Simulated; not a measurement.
**La2NbF3: a trial structure relaxed**

The task: take a trial cell of La2NbF3 to zero force and stress.

Method: DFT PBE, scalar-relativistic, plane waves, PAW.

1 further run of the same task is left out (set aside as unsound or not needed).

### 1 The starting structure

Symmetry: P4/mmm, No. 123, tetragonal system. Conventional cell: a = 4.256 Å, b = 4.256 Å, c = 6.095 Å, α = 90.00°, β = 90.00°, γ = 90.00°. La (site symmetry mmm) is surrounded by 6 F at 2.13 to 2.18 Å. Nb (site symmetry 4/mmm) is surrounded by 2 F at 3.05 Å. Around F (site symmetry 4/mmm) lie 4 La at 2.13 Å and 2 Nb at 3.05 Å. F (site symmetry 4mm) has 1 F at 0.98 Å in its first shell of neighbours.

Structure file:

```cif
data_structure
_symmetry_space_group_name_H-M 'P 1'
_symmetry_Int_Tables_number 1
_cell_length_a 4.2563
_cell_length_b 4.2563
_cell_length_c 6.0946
_cell_angle_alpha 90.000
_cell_angle_beta 90.000
_cell_angle_gamma 90.000
_cell_volume 110.41
loop_
_atom_site_label
_atom_site_type_symbol
_atom_site_fract_x
_atom_site_fract_y
_atom_site_fract_z
_atom_site_occupancy
La1 La 0.00000 0.50000 0.00000 1
La2 La 0.50000 0.00000 0.00000 1
Nb1 Nb 0.50000 0.50000 0.50000 1
F1 F 0.50000 0.50000 0.00000 1
F2 F 0.00000 0.00000 0.08059 1
F3 F 0.00000 0.00000 0.91941 1
```

Recipe of the guess: random cell by space group and Wyckoff sites (P4/mmm, No. 123). Its size is a rough estimate.

### 2 Probe: one point on a coarse mesh

input.yaml reads:

```yaml
crystal:
  lattice:
    - [4.25634217, 0.0, 0.0]
    - [0.0, 4.25634217, 0.0]
    - [0.0, 0.0, 6.09460402]
  atoms:
    - { symbol: La, position: [0.0, 0.5, 0.0] }
    - { symbol: La, position: [0.5, 0.0, 0.0] }
    - { symbol: Nb, position: [0.5, 0.5, 0.5] }
    - { symbol: F, position: [0.5, 0.5, 0.0] }
    - { symbol: F, position: [0.0, 0.0, 0.08059247] }
    - { symbol: F, position: [0.0, 0.0, 0.91940753] }
basis:
  ecutwfc: 420
kpoints:
  mp_grid: { grid: [4, 4, 4] }
hamiltonian:
  xc: pbe
scf:
  occupations: { method: gaussian, width: 0.1 }
  lower_state_search: "off"
output:
  forces: true
  stress: true
  eigenvalues: true
```

Run with:

```
dft run input.yaml --threads 1 --pin off --max-ram 2560MiB --backend cpu --events-out ev --progress --plain --runs-dir out
```

Log, cut to the lines that bear on the results:

```text
[...]
SCF converged after 11 iterations
Free energy (F): -19446.157004 eV
[...]
E sigma→0 (E₀):  -19446.130675 eV
Entropy (-TS):   -0.052657 eV (-8.776 meV/atom)
Fermi energy:    12.719105 eV
[...]
--- Forces (eV/Å), atoms counted from 1 ---
  atom   1  La     0.00000000     0.00000000     0.00000000
  atom   2  La     0.00000000    -0.00000000    -0.00000000
  atom   3  Nb     0.00000000    -0.00000000    -0.00000000
  atom   4  F     -0.00000000    -0.00000000    -0.00000000
  atom   5  F     -0.00000000     0.00000000    64.31326799
  atom   6  F      0.00000000     0.00000000   -64.31326799
[...]
--- Stress (GPa, compression-positive) ---
       83.304059       0.000000      -0.000000
        0.000000      83.304059       0.000000
       -0.000000       0.000000      81.943479
  P = ⅓ Tr σ = 82.8505 GPa (828.505 kbar)
--- Band table (eV; the first three rows and the last of 18) ---
[...]
```

Wall time 7.8 s (1 thread of Arm Neoverse V1, shared host); peak memory 0.39 GiB.

Read-out: pressure 82.9 GPa, largest force 64.31 eV/Å, gap on this mesh none (metal). A cheap, loose relaxation comes first.

[end of part 1 of 3]
